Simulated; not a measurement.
**interstitial F in Si: molecular dynamics**

Aim: see whether the interstitial stays in its void or moves on. The start is relaxed first. Runs: 130 steps of 2 fs at constant energy, with velocities drawn for 2400 K; 210 steps of 2 fs at constant energy, with velocities drawn for 1680 K. The host cell (diamond) has 16 atoms, cell charge -1; the extra atom is the last.

Method: DFT PBE, plane waves, PAW, scalar-relativistic, no spin polarisation.

**1. The system as given**

The cell holds 17 atoms (FSi16): a = 7.679 Å, b = 7.679 Å, c = 7.679 Å, α = 60.00°, β = 60.00°, γ = 60.00°.

Coordinates:

```
Si F
1.0
     0.00000    5.43000    5.43000
     5.43000    0.00000    5.43000
     5.43000    5.43000    0.00000
Si F
16 1
Direct
  0.00000 0.00000 0.00000
  0.12500 0.12500 0.12500
  0.00000 0.00000 0.50000
  0.12500 0.12500 0.62500
  0.00000 0.50000 0.00000
  0.12500 0.62500 0.12500
  0.00000 0.50000 0.50000
  0.12500 0.62500 0.62500
  0.50000 0.00000 0.00000
  0.62500 0.12500 0.12500
  0.50000 0.00000 0.50000
  0.62500 0.12500 0.62500
  0.50000 0.50000 0.00000
  0.62500 0.62500 0.12500
  0.50000 0.50000 0.50000
  0.62500 0.62500 0.62500
  0.74416 0.25345 0.75317
```

**2. Relaxing the start**

input.yaml

```yaml
crystal:
  lattice:
    - [0.0, 5.43, 5.43]
    - [5.43, 0.0, 5.43]
    - [5.43, 5.43, 0.0]
  atoms:
    - { symbol: Si, position: [0.0, 0.0, 0.0] }
    - { symbol: Si, position: [0.125, 0.125, 0.125] }
    - { symbol: Si, position: [0.0, 0.0, 0.5] }
    - { symbol: Si, position: [0.125, 0.125, 0.625] }
    - { symbol: Si, position: [0.0, 0.5, 0.0] }
    - { symbol: Si, position: [0.125, 0.625, 0.125] }
    - { symbol: Si, position: [0.0, 0.5, 0.5] }
    - { symbol: Si, position: [0.125, 0.625, 0.625] }
    - { symbol: Si, position: [0.5, 0.0, 0.0] }
    - { symbol: Si, position: [0.625, 0.125, 0.125] }
    - { symbol: Si, position: [0.5, 0.0, 0.5] }
    - { symbol: Si, position: [0.625, 0.125, 0.625] }
    - { symbol: Si, position: [0.5, 0.5, 0.0] }
    - { symbol: Si, position: [0.625, 0.625, 0.125] }
    - { symbol: Si, position: [0.5, 0.5, 0.5] }
    - { symbol: Si, position: [0.625, 0.625, 0.625] }
    - { symbol: F, position: [0.7441579, 0.2534535, 0.7531693] }
total_charge: -1
basis:
  ecutwfc: 420.0
kpoints:
  mp_grid: { grid: [2, 2, 2] }
hamiltonian:
  xc: pbe
scf:
  occupations: { method: fermi_dirac, width: 0.05 }
  lower_state_search: "off"
relax:
  f_tol: 0.08
  max_steps: 25
  adjacent_minimum: "off"
```

Started as:

```console
$ dft run input.yaml --threads 1 --pin off --max-ram 3072MiB --backend cpu --events-out ev --progress --plain --runs-dir out
```

Output:

```text
Warning: RAYON_NUM_THREADS=1 ignored (pool sized by the plan → 1); use --threads N
Engine: dft, aarch64-unknown-linux-gnu
Pseudopotentials: kind: paw
Pseudopotential: Si, paw, valence charge 4, recommended cutoff 420 eV (normal), Si.paw
Pseudopotential: F, paw, valence charge 7, recommended cutoff 420 eV (normal), F.paw
Functional definition: PBE
  parameter kappa = 0.804
  parameter beta = 0.06672455060314922
  exchange = pbe_x(kappa = kappa, mu = beta*pi^2/3)
  correlation = pbe_c(beta = beta)
Crystal: 17 atoms, lattice volume = 320.206 Å³
Basis set: ecut = 420 eV, 6231 PW (Γ), exchange–correlation on 108×108×108 points (8 copies of the dense FFT grid, shifted against one another)
Bands: 53, of which v1, the nominal top of the filled ones, is band 36 counted from 1 (35 counted from 0)
Symmetry: 1 space group operations
Space group: P1 (ITA 1), of the structure as read, at distance tolerance 6.8e-5 Å
k-points: 8
Non-local potential: Si, projectors of the file, l = 0: 2, l = 1: 2, l = 2: 2
Non-local potential: F, projectors of the file, l = 0: 2, l = 1: 2, l = 2: 1
PAW form: soft (Blöchl's): semilocal exchange-correlation on the pseudo side does not see the compensation charge
PAW one-centre angular grid: Si, 110 points (default); XC on 64 Gauss nodes
PAW one-centre angular grid: F, 110 points (default); XC on 64 Gauss nodes
Initial density: superposition of atomic densities (neutral atoms scaled as one to the charged cell's electrons: chi_scale 0, normalization atom), corrected by the library's trained network
Initial wavefunctions: pseudopotential atomic-orbital guess
Functional: x = pbe(κ = 0.804, μ = 0.2195149727645171), c = pbe(β = 0.06672455060314922)
SCF iter   1: F=—  HF=-10972.038201 eV  |F-HF|=—  |Δ(HF+E_count)|=         —  Δρ=1.99e-2  dr2=1.25e0  ethr=1.77e-3  ⟨swp⟩=9.8  Hψ=2370  notcnv=0  defer=7
preconditioner: auto → Resta (q_TF=auto, 2.128 Å⁻¹)  ε∞=5.8  [insulator: Δε(μ)=0.598 eV  Ē_g=7.956 eV  σ=0.050 eV  W_gap=0.99  n_scr=58 (ndim 8)  ℏωp=17.4 eV  f_vac=0.000  D(μ)=0.07/eV (n_scr^D=0)  ε∞_Penn≈5.8]
SCF iter   2: F=—  HF=-10971.826034 eV  |F-HF|=—  |Δ(HF+E_count)|=   2.12e-1  Δρ=1.11e-2  dr2=2.01e-1  ethr=1.74e-3  ⟨swp⟩=3.0  Hψ=898  notcnv=0  defer=20
SCF iter   3: F=—  HF=-10971.779505 eV  |F-HF|=—  |Δ(HF+E_count)|=   4.65e-2  Δρ=1.79e-3  dr2=1.00e-2  ethr=2.79e-4  ⟨swp⟩=2.1  Hψ=862  notcnv=0  defer=43
SCF iter   4: F=—  HF=-10971.777007 eV  |F-HF|=—  |Δ(HF+E_count)|=   2.50e-3  Δρ=3.63e-4  dr2=1.05e-3  ethr=1.40e-5  ⟨swp⟩=2.0  Hψ=603  notcnv=0  defer=45
SCF iter   5: F=—  HF=-10971.776774 eV  |F-HF|=—  |Δ(HF+E_count)|=   2.33e-4  Δρ=8.51e-5  dr2=2.66e-5  ethr=1.46e-6  ⟨swp⟩=2.0  Hψ=537  notcnv=0  defer=45
SCF iter   6: F=-10971.776777 eV  HF=-10971.776778 eV  |F-HF|=1.76e-6  |Δ(HF+E_count)|=   4.34e-6  Δρ=2.75e-5  dr2=2.95e-6  ethr=3.70e-8  ⟨swp⟩=4.0  Hψ=1211  notcnv=0
SCF 1 converged in 6 iterations: F = -10971.776777 eV  dr2 = 2.95e-6
relax step   1: F+E_penalty+E_count = -10971.77677652 eV  Δ(F+E_penalty+E_count) = +0.000e0 eV  max|allowed force component| = 2.280e-1 eV/Å  Δτ_max = 0.0000 Å  (6 SCF iters, dr2 threshold 1.00e-4 eV, accepted)
Initial density: handed on by an earlier stage of this run
Initial wavefunctions: those handed on with the density
iter 1 solved again at ethr=1.93e-5 eV; its pass at ethr=3.10e-3 eV (dr2=1.39e-2 eV) is discarded
SCF iter   1: F=—  HF=-10971.802985 eV  |F-HF|=—  |Δ(HF+E_count)|=         —  Δρ=1.83e-3  dr2=1.52e-2  ethr=1.93e-5  ⟨swp⟩=1.2  Hψ=1125  notcnv=0  defer=51
preconditioner: auto → Resta (q_TF=auto, 2.128 Å⁻¹)  ε∞=5.7  [insulator: Δε(μ)=0.633 eV  Ē_g=8.047 eV  σ=0.050 eV  W_gap=1.00  n_scr=58 (ndim 8)  ℏωp=17.4 eV  f_vac=0.000  D(μ)=0.06/eV (n_scr^D=0)  ε∞_Penn≈5.7]
SCF iter   2: F=—  HF=-10971.799265 eV  |F-HF|=—  |Δ(HF+E_count)|=   3.72e-3  Δρ=8.24e-4  dr2=2.38e-3  ethr=1.93e-5  ⟨swp⟩=2.4  Hψ=546  notcnv=0  defer=51
SCF iter   3: F=—  HF=-10971.798660 eV  |F-HF|=—  |Δ(HF+E_count)|=   6.05e-4  Δρ=1.59e-4  dr2=7.94e-5  ethr=3.30e-6  ⟨swp⟩=2.0  Hψ=656  notcnv=0  defer=51
SCF iter   4: F=—  HF=-10971.798648 eV  |F-HF|=—  |Δ(HF+E_count)|=   1.24e-5  Δρ=1.44e-4  dr2=4.59e-5  ethr=1.10e-7  ⟨swp⟩=2.0  Hψ=661  notcnv=0  defer=51
SCF iter   5: F=—  HF=-10971.798639 eV  |F-HF|=—  |Δ(HF+E_count)|=   9.08e-6  Δρ=2.67e-5  dr2=2.13e-6  ethr=6.38e-8  ⟨swp⟩=2.0  Hψ=658  notcnv=0  defer=51
SCF iter   6: F=—  HF=-10971.798639 eV  |F-HF|=—  |Δ(HF+E_count)|=   4.91e-7  Δρ=6.62e-6  dr2=2.33e-7  ethr=2.95e-9  ⟨swp⟩=2.0  Hψ=661  notcnv=0  defer=51
SCF iter   7: F=-10971.798639 eV  HF=-10971.798639 eV  |F-HF|=1.45e-8  |Δ(HF+E_count)|=   1.25e-7  Δρ=1.80e-6  dr2=1.34e-8  ethr=1.39e-10  ⟨swp⟩=4.0  Hψ=1293  notcnv=0
SCF 2 converged in 7 iterations: F = -10971.798639 eV  dr2 = 1.34e-8
relax step   2: F+E_penalty+E_count = -10971.79863936 eV  Δ(F+E_penalty+E_count) = -2.186e-2 eV  max|allowed force component| = 6.300e-2 eV/Å  Δτ_max = 0.0209 Å  (7 SCF iters, accepted)
SCF converged after 7 iterations
Free energy (F): -10971.798639 eV
Harris-Foulkes:  -10971.798639 eV  (|F-HF|=1.45e-8)
Internal energy: -10971.797501 eV  (E = F + TS)
E sigma→0 (E₀):  -10971.798070 eV
Entropy (-TS):   -0.001139 eV (-0.067 meV/atom)
Fermi energy:    6.813320 eV
--- Per-component energies (eV) ---
  E_band       = 72.222718
  E_kinetic    = 876.124214
  E_local      = -1352.900003  (includes V_loc(G=0)·N_el)
  E_nonlocal   = 493.684288
  E_hartree    = 514.661342
  E_xc         = -975.469620
  E_vxc        = -866.824316  (∫ρ·V_xc dr)
  E_paw        = -8406.813325  (= ΣΔE_a)
  E_vpaw       = -107.185857  (= ΣTr[D̂ρ^β])
  E_aug_tail   = 0.002162  (compensation charges beyond the density's cutoff)
  E_ewald      = -2121.086557
  E_smearing   = -0.001139  (= −TS)
  E_closure    = 0.000000  (closes the sum)
  E_deformation_potential = -12.856035  (in the stress; not in F)
  Σ components = -10971.798639   (vs F -10971.798639, Δ=0.00e0)
--- Forces (eV/Å), atoms counted from 1 ---
  atom   1  Si     0.00211012     0.05303683     0.00558266
  atom   2  Si    -0.02712344     0.03261836    -0.03962060
  atom   3  Si    -0.05021997     0.00089608     0.00140267
  atom   4  Si    -0.01888367     0.01413248     0.01376857
  atom   5  Si    -0.00979485     0.00390668     0.00347426
  atom   6  Si     0.03934215     0.02622048     0.02662753
  atom   7  Si     0.00182789     0.00536049     0.05328407
  atom   8  Si    -0.02669775    -0.03960470     0.03259775
  atom   9  Si     0.00814681    -0.00931676    -0.05750237
  atom  10  Si     0.01881045     0.03013262    -0.02426405
  atom  11  Si     0.00845450    -0.00345008    -0.00309738
  atom  12  Si    -0.02801714    -0.01699431    -0.01736743
  atom  13  Si     0.06300163    -0.00486188    -0.00492046
  atom  14  Si     0.03152971    -0.02582062    -0.02540333
  atom  15  Si     0.00786876    -0.05783586    -0.00909691
  atom  16  Si     0.01929890    -0.02437921     0.03025200
  atom  17  F     -0.03961963     0.01594405     0.01426911
  max |Σ_I F_I| component: 3.45e-5 eV/Å
--- Relaxed structure (2 steps of the walk, 2 accepted, 0 SCFs on fresh bases) ---
  F+E_penalty+E_count = -10971.79863936 eV   max|allowed force component| = 6.300e-2 eV/Å
  atoms:
    - { symbol: Si, position: [0.0005244001596950134, -0.000475265798322249, 0.000592045113674617] }
    - { symbol: Si, position: [0.12556609751297046, 0.12263287386015381, 0.1260042871558833] }
    - { symbol: Si, position: [0.0003114168396671888, -0.00033116234662549114, 0.49965694851755654] }
    - { symbol: Si, position: [0.12685334576825383, 0.12448022174055343, 0.624461677361688] }
    - { symbol: Si, position: [-0.0006132689038507166, 0.5003666792801752, 0.00033549640061958375] }
    - { symbol: Si, position: [0.12565832319902848, 0.6260843229629791, 0.12606914476813424] }
    - { symbol: Si, position: [0.0005403364851711001, 0.5006082592133752, 0.49950269173590955] }
    - { symbol: Si, position: [0.1255718320267195, 0.6260241649414204, 0.6226025505836665] }
    - { symbol: Si, position: [0.4990251785282636, -0.0006373761734689287, 0.0008150435636590514] }
    - { symbol: Si, position: [0.6246489815550956, 0.12522568411744348, 0.1251626813366557] }
    - { symbol: Si, position: [0.50104584762053, -0.0006401540383902948, 0.49941747991746516] }
    - { symbol: Si, position: [0.6242914983838617, 0.1248819433437473, 0.6248638130151001] }
    - { symbol: Si, position: [0.49890019993516266, 0.5010150056534328, 0.0010145069096355042] }
    - { symbol: Si, position: [0.6216734617076387, 0.6261791160905874, 0.12616484689294016] }
    - { symbol: Si, position: [0.49901621131759605, 0.5008303237267828, 0.49934149831296115] }
    - { symbol: Si, position: [0.624675989842524, 0.6251011021705666, 0.6252338916772134] }
    - { symbol: F, position: [0.7464680480216735, 0.2521077612555903, 0.7519306967372376] }
```

Run time: 13 s. Hardware: 1 thread of Arm Neoverse V2, shared host; peak memory 0.55 GiB.

Step by step:

```tsv
step	energy from step 1 (eV/cell)	largest force component (eV/Å)
1	0.0000	0.2280
2	-0.0219	0.0630
```

Step 1 is the start.

Largest move: Si14, 0.02 Å.

**3. Run 1**

130 steps of 2 fs at constant energy, with velocities drawn for 2400 K, from the relaxed start.

input.yaml

```yaml
crystal:
  lattice:
    - [0.0, 5.43, 5.43]
    - [5.43, 0.0, 5.43]
    - [5.43, 5.43, 0.0]
  atoms:
    - { symbol: Si, position: [0.0005244, -0.00047527, 0.00059205] }
    - { symbol: Si, position: [0.1255661, 0.12263287, 0.12600429] }
    - { symbol: Si, position: [0.00031142, -0.00033116, 0.49965695] }
    - { symbol: Si, position: [0.12685335, 0.12448022, 0.62446168] }
    - { symbol: Si, position: [-0.00061327, 0.50036668, 0.0003355] }
    - { symbol: Si, position: [0.12565832, 0.62608432, 0.12606914] }
    - { symbol: Si, position: [0.00054034, 0.50060826, 0.49950269] }
    - { symbol: Si, position: [0.12557183, 0.62602416, 0.62260255] }
    - { symbol: Si, position: [0.49902518, -0.00063738, 0.00081504] }
    - { symbol: Si, position: [0.62464898, 0.12522568, 0.12516268] }
    - { symbol: Si, position: [0.50104585, -0.00064015, 0.49941748] }
    - { symbol: Si, position: [0.6242915, 0.12488194, 0.62486381] }
    - { symbol: Si, position: [0.4989002, 0.50101501, 0.00101451] }
    - { symbol: Si, position: [0.62167346, 0.62617912, 0.12616485] }
    - { symbol: Si, position: [0.49901621, 0.50083032, 0.4993415] }
    - { symbol: Si, position: [0.62467599, 0.6251011, 0.62523389] }
    - { symbol: F, position: [0.74646805, 0.25210776, 0.7519307] }
total_charge: -1
basis:
  ecutwfc: 420.0
kpoints:
  mp_grid: { grid: [2, 2, 2] }
hamiltonian:
  xc: pbe
scf:
  occupations: { method: fermi_dirac, width: 0.05 }
  lower_state_search: "off"
md:
  timestep: 2
  n_steps: 130
  ensemble: nve
  temperature: 2400.0
  initial_velocities: maxwell_boltzmann
  seed: 741703
```

Started as:

```console
$ dft run input.yaml --threads 1 --pin off --max-ram 3072MiB --backend cpu --events-out ev --progress --plain --runs-dir out
```

Output, cut to the lines that bear on the results:

```text
Warning: md: disabling space-group detection — thermal motion breaks the input geometry's symmetry, so no spatial operation reduces the k-mesh or symmetrises the density; time reversal is kept, so that k and −k are solved as one point where they differ and the mesh holds both, and exact [...]
Warning: RAYON_NUM_THREADS=1 ignored (pool sized by the plan → 1); use --threads N
[...]
[... 3 set-up lines as earlier in the session ...]
[...]
md step    18: t =    36.00 fs  T =  1156.7 K  F+E_penalty+E_count = -10969.21273228 eV  E_kin = 2.392279 eV  conserved = -10966.82045343 eV  (4 SCF iters)
[...]
md step    24: t =    48.00 fs  T =  1322.5 K  F+E_penalty+E_count = -10969.55695598 eV  E_kin = 2.735059 eV  conserved = -10966.82189682 eV  (5 SCF iters)
md step    25: t =    50.00 fs  T =  1307.9 K  F+E_penalty+E_count = -10969.52715129 eV  E_kin = 2.705047 eV  conserved = -10966.82210440 eV  (5 SCF iters)
md step    26: t =    52.00 fs  T =  1277.7 K  F+E_penalty+E_count = -10969.46464628 eV  E_kin = 2.642402 eV  conserved = -10966.82224443 eV  (5 SCF iters)
```

**4. The output, continued: dynamics from the start**

The log, continued, cut to the lines that bear on the results:

```text
md step    27: t =    54.00 fs  T =  1231.3 K  F+E_penalty+E_count = -10969.36868917 eV  E_kin = 2.546464 eV  conserved = -10966.82222510 eV  (5 SCF iters)
[...]
md step    44: t =    88.00 fs  T =   822.5 K  F+E_penalty+E_count = -10968.52015860 eV  E_kin = 1.701042 eV  conserved = -10966.81911690 eV  (4 SCF iters)
[...]
  atom   4  Si     1.42266286    -2.55288052    -0.12312669
  atom   5  Si     0.89076032     1.14325596    -0.58397376
  atom   6  Si    -0.06617260     1.11111268    -0.18635029
  atom   7  Si    -3.78136863     0.54103475     0.31431735
  atom   8  Si     1.68920813    -0.24012627     0.09844020
[...]
--- MD trajectory: 130 steps, t = 0.0 → 260.0 fs ---
  final state: T = 1323.4 K   F+E_penalty+E_count = -10969.55971795 eV   E_kin = 2.736930 eV
  conserved energy: peak-to-peak 2.374e-2 eV (1.396e-3 eV/atom) over 260.0 fs
```

Wall time 12 min (1 thread of Arm Neoverse V2, shared host); peak memory 0.66 GiB.

**5. What the atoms did**

One step in 6; energies are changes from step 0; msd is the mean square displacement from the start, the centre of mass held:

```tsv
time (fs)	T (K)	potential energy change (meV/atom)	total energy change (meV/atom)	msd Si (Å²)	msd F (Å²)
0.0	2400	0.0	0.00	0.000	0.000
12.0	1156	152.5	1.19	0.023	0.024
24.0	776	198.6	0.93	0.050	0.080
36.0	1157	152.1	0.86	0.064	0.143
48.0	1322	131.9	0.77	0.081	0.202
60.0	1013	169.6	0.84	0.106	0.257
72.0	650	213.8	0.98	0.127	0.246
84.0	745	202.2	0.91	0.128	0.165
96.0	1058	164.2	0.88	0.113	0.118
108.0	1288	136.1	0.77	0.095	0.097
120.0	1159	151.9	0.89	0.085	0.069
132.0	1024	168.2	0.83	0.077	0.030
144.0	1223	144.0	0.87	0.064	0.007
156.0	1506	109.5	0.68	0.053	0.018
168.0	1162	151.4	0.88	0.055	0.039
180.0	914	181.7	0.89	0.060	0.042
192.0	955	176.7	0.93	0.058	0.025
204.0	1410	121.1	0.73	0.050	0.009
216.0	1418	120.1	0.62	0.051	0.019
228.0	742	202.9	1.17	0.062	0.050
240.0	1076	161.8	0.74	0.060	0.075
252.0	1408	121.4	0.73	0.055	0.076
260.0	1323	131.7	0.72	0.058	0.070
```

time (fs), T (K) and a bar:
```
      0.0       2400 ##############################
     12.0       1156 ########
     22.0        720 #
     34.0       1103 #######
     46.0       1322 ###########
     56.0       1170 ########
     68.0        713 
     80.0        687 
     90.0        871 ###
    102.0       1234 ##########
    114.0       1226 #########
    124.0       1130 ########
    136.0        971 #####
    146.0       1344 ############
    158.0       1445 #############
    170.0       1123 ########
    180.0        914 ####
    192.0        955 #####
    204.0       1410 #############
    214.0       1481 ##############
    226.0        830 ###
    238.0        968 #####
    248.0       1365 ############
    260.0       1323 ###########
```

Pair distribution over the second half of the run:

```tsv
r (Å)	g Si–Si	g Si–F
0.68	0.00	0.00
0.84	0.00	0.00
1.00	0.00	0.00
1.16	0.00	0.00
1.32	0.00	0.00
1.48	0.00	0.00
1.64	0.00	0.00
1.80	0.00	0.00
1.96	0.01	0.18
2.12	0.47	1.56
2.28	3.57	2.00
2.44	2.94	2.67
2.60	0.54	3.90
2.76	0.06	2.58
2.92	0.01	1.65
3.08	0.00	0.73
```

First peaks of g(r) (not always the tallest), and, where a minimum follows, the mean number of second-named atoms round a first-named one up to the next minimum:

```tsv
pair	peak (Å)	height	minimum (Å)	neighbours
Si–Si	2.36	4.0	-	-
Si–F	2.60	3.9	-	-
```

[end of part 1 of 2]
